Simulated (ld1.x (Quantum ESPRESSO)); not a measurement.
**Pseudopotential generation for europium: TM, PBEsol**

Task: generate the file, and judge it by its errors in other configurations, its logarithmic derivatives, its ghosts and its cutoff.

Method: ld1.x (Quantum ESPRESSO) 7.5, PBEsol, fully relativistic.

## (1) Starting point

Typed settings, in words:

* element: europium (Eu, Z = 63)
* type: norm-conserving Troullier–Martins (Kleinman–Bylander form)
* frozen core: [Kr] 4d10 4f7
* valence charge: 10
* reference configuration: 5s2 5p6 5d0 6s2 6p0
* partial waves: 5s (bound): rc 1.55 bohr; 5p (bound): rc 2.65 bohr; 5d (bound, empty): rc 3.45 bohr
* occupied shells without a wave: 6s
* local potential: all-electron potential smoothed inside 2.30 bohr (lloc = -1)
* core correction: a·sin(br)/r model core inside 1.18 bohr

The outer shells as boxes (Hund's rule for the drawing; the calculation is spin-unpolarised):

```
[Kr] core
4d [↑↓][↑↓][↑↓][↑↓][↑↓]
4f [↑ ][↑ ][↑ ][↑ ][↑ ][↑ ][↑ ]
5s [↑↓]
5p [↑↓][↑↓][↑↓]
5d [  ][  ][  ][  ][  ]
6s [↑↓]
6p [  ][  ][  ]
```

An earlier all-electron run gives the scale for the radii.

All-electron outer shells of the reference configuration (PBEsol, scalar-relativistic, ld1.x):

```csv
shell,level (eV),outermost node (bohr),outermost maximum (bohr)
4d,-134.71,0.27,0.57
5s,-44.70,0.67,1.23
5p,-23.79,0.72,1.41
6s,-3.64,1.67,3.60
4f,-2.76,–,0.60
5d,-1.57,0.82,2.16
6p,-1.18,2.02,4.86
```

## (2) Generation

Contents of Eu.in:

```
 &input
   title='Eu', zed=63., rel=2, dft='PBESOL', iswitch=3,
   config='[Xe] 4f7 5d0 6s2 6p0', rel_dist='average',
   nld=5, rlderiv=3.75, eminld=-5.0, emaxld=5.0, deld=0.02
 /
 &inputp
   pseudotype=2, tm=.true., lloc=-1, rcloc=2.30,
   nlcc=.true., rcore=1.18,
   file_pseudopw='Eu.UPF', file_wfcaegen='ae.wfc', file_wfcncgen='nc.wfc', file_beta='beta', file_chi='chi'
 /
3
5S  1  0   2.00   0.00  1.55  1.55  0.0
5P  2  1   6.00   0.00  2.65  2.65  0.0
5D  3  2   0.00   0.00  3.45  3.45  0.0
 &test
   configts(1)='5s2 5p6 5d0 6s2 6p0'
 /
```

Command:

```
$ ld1.x < Eu.in > Eu.out
```

Output in Eu.out (without the banner and most projector matrices):

```text
     Program LD1 v.7.5
 classical turning point too close to mesh           4           3           3
 classical turning point too close to mesh           4           3          -4
 classical turning point too close to mesh           5           2          -3
 classical turning point too close to mesh           5           2           2
     --------------------------- All-electron run ----------------------------

     Eu
     dirac relativistic calculation

     atomic number is 63.00
     dft =PBESOL   lsd =0 sic =0 latt =0  beta=0.20 tr2=1.0E-14
     Exchange-correlation= PBESOL
                           (   1   4  10   8   0   0   0)
     mesh =1261 r(mesh) = 100.16965 a.u. xmin = -7.00 dx = 0.01250
     1 Ry =  13.60569312 eV, c = 137.03599908

     n l j   nl                  e(Ry)          e(Ha)          e(eV)
     Spin orbit split results
     1 0 0.5 1S 1( 2.00)     -3550.0980     -1775.0490    -48301.5435
     2 0 0.5 2S 1( 2.00)      -582.7056      -291.3528     -7928.1135
     2 1 0.5 2P 1( 2.00)      -552.8414      -276.4207     -7521.7904
     2 1 1.5 2P 1( 4.00)      -505.2408      -252.6204     -6874.1513
     3 0 0.5 3S 1( 2.00)      -128.2091       -64.1045     -1744.3732
     3 1 0.5 3P 1( 2.00)      -115.3132       -57.6566     -1568.9158
     3 1 1.5 3P 1( 4.00)      -105.6116       -52.8058     -1436.9185
     4 0 0.5 4S 1( 2.00)       -25.4346       -12.7173      -346.0553
     4 1 0.5 4P 1( 2.00)       -20.4556       -10.2278      -278.3130
     4 1 1.5 4P 1( 4.00)       -18.3103        -9.1552      -249.1244
     3 2 1.5 3D 1( 4.00)       -83.2887       -41.6443     -1133.2001
     3 2 2.5 3D 1( 6.00)       -81.1770       -40.5885     -1104.4696
     5 0 0.5 5S 1( 2.00)        -3.2800        -1.6400       -44.6266
     5 1 0.5 5P 1( 2.00)        -1.9457        -0.9729       -26.4729
     5 1 1.5 5P 1( 4.00)        -1.6654        -0.8327       -22.6595
     4 2 1.5 4D 1( 4.00)       -10.1151        -5.0575      -137.6224
     4 2 2.5 4D 1( 6.00)        -9.7302        -4.8651      -132.3865
     4 3 2.5 4F 1( 3.00)        -0.2279        -0.1140        -3.1008
     4 3 3.5 4F 1( 4.00)        -0.1826        -0.0913        -2.4842
     5 2 1.5 5D 1( 0.00)        -0.1241        -0.0621        -1.6888
     5 2 2.5 5D 1( 0.00)        -0.1106        -0.0553        -1.5053
     6 0 0.5 6S 1( 2.00)        -0.2676        -0.1338        -3.6415
     6 1 0.5 6P 1( 0.00)        -0.0971        -0.0486        -1.3216
     6 1 1.5 6P 1( 0.00)        -0.0825        -0.0413        -1.1227
     Averaged results
     1 0     1S 1( 2.00)     -3550.0980     -1775.0490    -48301.5435
     2 0     2S 1( 2.00)      -582.7056      -291.3528     -7928.1135
     2 1     2P 1( 6.00)      -521.1077      -260.5538     -7090.0310
     3 0     3S 1( 2.00)      -128.2091       -64.1045     -1744.3732
     3 1     3P 1( 6.00)      -108.8454       -54.4227     -1480.9176
     4 0     4S 1( 2.00)       -25.4346       -12.7173      -346.0553
     4 1     4P 1( 6.00)       -19.0254        -9.5127      -258.8540
     3 2     3D 1(10.00)       -82.0217       -41.0108     -1115.9618
     5 0     5S 1( 2.00)        -3.2800        -1.6400       -44.6266
     5 1     5P 1( 6.00)        -1.7589        -0.8794       -23.9306
     4 2     4D 1(10.00)        -9.8842        -4.9421      -134.4809
     4 3     4F 1( 7.00)        -0.2020        -0.1010        -2.7485
     5 2     5D 1( 0.00)        -0.1160        -0.0580        -1.5787
     6 0     6S 1( 2.00)        -0.2676        -0.1338        -3.6415
     6 1     6P 1( 0.00)        -0.0874        -0.0437        -1.1890

     final scf error:  6.4E-15 reached in  42 iterations

     Etot =  -21696.789810 Ry,  -10848.394905 Ha, -295199.863903 eV

     Ekin =   23593.105760 Ry,   11796.552880 Ha,  321000.556785 eV
     Encl =  -53254.347819 Ry,  -26627.173909 Ha, -724562.313885 eV
     Eh   =    8443.229599 Ry,    4221.614800 Ha,  114875.990895 eV
     Exc  =    -478.777350 Ry,    -239.388675 Ha,   -6514.097697 eV

     normalization and overlap integrals

     s(1S/1S) =  1.000000  <r> =   0.0223  <r2> =    0.0007  r(max) =   0.0142
     s(2S/2S) =  1.000000  <r> =   0.0946  <r2> =    0.0106  r(max) =   0.0806
     s(2P/2P) =  1.000000  <r> =   0.0791  <r2> =    0.0077  r(max) =   0.0612
     s(2P/2P) =  1.000000  <r> =   0.0858  <r2> =    0.0090  r(max) =   0.0668
     s(3S/3S) =  1.000000  <r> =   0.2493  <r2> =    0.0711  r(max) =   0.2304
     s(3P/3P) =  1.000000  <r> =   0.2389  <r2> =    0.0664  r(max) =   0.2164
     s(3P/3P) =  1.000000  <r> =   0.2518  <r2> =    0.0735  r(max) =   0.2275
     s(4S/4S) =  1.000000  <r> =   0.5661  <r2> =    0.3620  r(max) =   0.5256
     s(4P/4P) =  1.000000  <r> =   0.5792  <r2> =    0.3820  r(max) =   0.5323
     s(4P/4P) =  1.000000  <r> =   0.6086  <r2> =    0.4216  r(max) =   0.5595
     s(3D/3D) =  1.000000  <r> =   0.2236  <r2> =    0.0589  r(max) =   0.1817
     s(3D/3D) =  1.000000  <r> =   0.2276  <r2> =    0.0609  r(max) =   0.1863
     s(5S/5S) =  1.000000  <r> =   1.3812  <r2> =    2.1490  r(max) =   1.2298
     s(5P/5P) =  1.000000  <r> =   1.5619  <r2> =    2.7776  r(max) =   1.3423
     s(5P/5P) =  1.000000  <r> =   1.6627  <r2> =    3.1520  r(max) =   1.4288
     s(4D/4D) =  1.000000  <r> =   0.6483  <r2> =    0.4882  r(max) =   0.5666
     s(4D/4D) =  1.000000  <r> =   0.6588  <r2> =    0.5041  r(max) =   0.5737
     s(4F/4F) =  1.000000  <r> =   0.9661  <r2> =    1.3081  r(max) =   0.5882
     s(4F/4F) =  1.000000  <r> =   0.9885  <r2> =    1.3885  r(max) =   0.5956
     s(5D/5D) =  1.000000  <r> =   3.2684  <r2> =   13.5117  r(max) =   2.1051
     s(5D/5D) =  1.000000  <r> =   3.4094  <r2> =   14.7381  r(max) =   2.1855
     s(6S/6S) =  1.000000  <r> =   4.2474  <r2> =   20.5040  r(max) =   3.6034
     s(6P/6P) =  1.000000  <r> =   5.7136  <r2> =   37.6427  r(max) =   4.6850
     s(6P/6P) =  1.000000  <r> =   6.0748  <r2> =   42.5789  r(max) =   4.9872

     ------------------------ End of All-electron run ------------------------

     --------------------- Generating NC pseudopotential ---------------------

      Generating local potential from pseudized AE potential:
      Matching radius rcloc =   2.3000

      Local pseudo, rcloc= 2.298 Estimated cut-off energy=     4.76 Ry

      Computing core charge for nlcc:

       r > 1.18 : true rho core
       r < 1.18 : rho core = a sin(br)/r    a=  10.47  b=   2.24

      Integrated core pseudo-charge :  10.04

     Fully relativistic calculation: |psi|^2

     Wfc 5S LC norm =  0.99974935 SC norm =  0.00025065 missing  0.00000000

     Wfc 5P LC norm =  0.99980437 SC norm =  0.00019562 missing  0.00000001

     Wfc 5P LC norm =  0.99982654 SC norm =  0.00017340 missing  0.00000005

     Wfc 5D LC norm =  0.99995043 SC norm =  0.00004953 missing  0.00000004

     Wfc 5D LC norm =  0.99995437 SC norm =  0.00004330 missing  0.00000233

      Wfc   5S  rcut= 1.540  Using Troullier-Martins method

      Wfc   5P  rcut= 2.669  Using Troullier-Martins method

      Wfc   5P  rcut= 2.669  Using Troullier-Martins method

      Wfc   5D  rcut= 3.428  Using Troullier-Martins method

      Wfc   5D  rcut= 3.428  Using Troullier-Martins method

     ------------------- End of pseudopotential generation -------------------

 classical turning point too close to mesh           4           3           3
 classical turning point too close to mesh           4           3          -4
 classical turning point too close to mesh           5           2          -3
 classical turning point too close to mesh           5           2           2
     [... the all-electron block is printed once more ...]


     Computing logarithmic derivative in   3.76457

       Warning: n=3, l=1 expected 1 nodes, found 2
       Setting wfc to zero for this iteration
       (This warning will only be printed once per wavefunction)

     Computing logarithmic derivative in   3.76457
     Computing the partial wave expansion
     R is outside the sphere for l=    0 j= 0.50
     R is outside the sphere for l=    1 j= 0.50
     R is outside the sphere for l=    1 j= 1.50
     R is outside the sphere for l=    2 j= 1.50
     R is outside the sphere for l=    2 j= 2.50

     ---------------------- Testing the pseudopotential ----------------------

     Eu
     dirac relativistic calculation

     atomic number is 63.00   valence charge is 10.00
     dft =PBESOL   lsd =0 sic =0 latt =0  beta=0.20 tr2=1.0E-14
     mesh =1261 r(mesh) = 100.16965 xmin = -7.00 dx = 0.01250

     n l  j  nl             e AE (Ry)       e PS (Ry)    De AE-PS (Ry)
     1 0 0.5 5S   1( 2.00)       -3.28000       -3.28002        0.00002
     2 1 0.5 5P   1( 2.00)       -1.94572       -1.94572       -0.00000
     2 1 1.5 5P   1( 4.00)       -1.66544       -1.66544        0.00000
     3 2 1.5 5D   1( 0.00)       -0.12413       -0.12412       -0.00000
     3 2 2.5 5D   1( 0.00)       -0.11063       -0.11064        0.00000
     2 0 0.5 6S   1( 2.00)       -0.26765       -0.25404       -0.01361  !
     3 1 0.5 6P   1( 0.00)       -0.09713       -0.09713        0.00000
     3 1 1.5 6P   1( 0.00)       -0.08252       -0.08170       -0.00082

     eps = 9.7E-15  iter = 24

     Etot =  -21696.789810 Ry,  -10848.394905 Ha, -295199.863903 eV
     Etotps =   -74.023327 Ry,     -37.011663 Ha,   -1007.138667 eV

     Ekin =      16.912554 Ry,       8.456277 Ha,     230.107021 eV
     Encl =    -114.664445 Ry,     -57.332223 Ha,   -1560.089254 eV
     Ehrt =      46.158511 Ry,      23.079255 Ha,     628.018534 eV
     Ecxc =     -23.020189 Ry,     -11.510095 Ha,    -313.205633 eV
     (Ecc =     -11.648132 Ry,      -5.824066 Ha,    -158.480909 eV)
     Epseu=       0.590243 Ry,       0.295121 Ha,       8.030665 eV

     ---------------------- End of pseudopotential test ----------------------
```

Wall time 4.2 s (1 thread, shared host). This counts the later configuration tests of the new file too.

(Continued in part 2 of 2.)
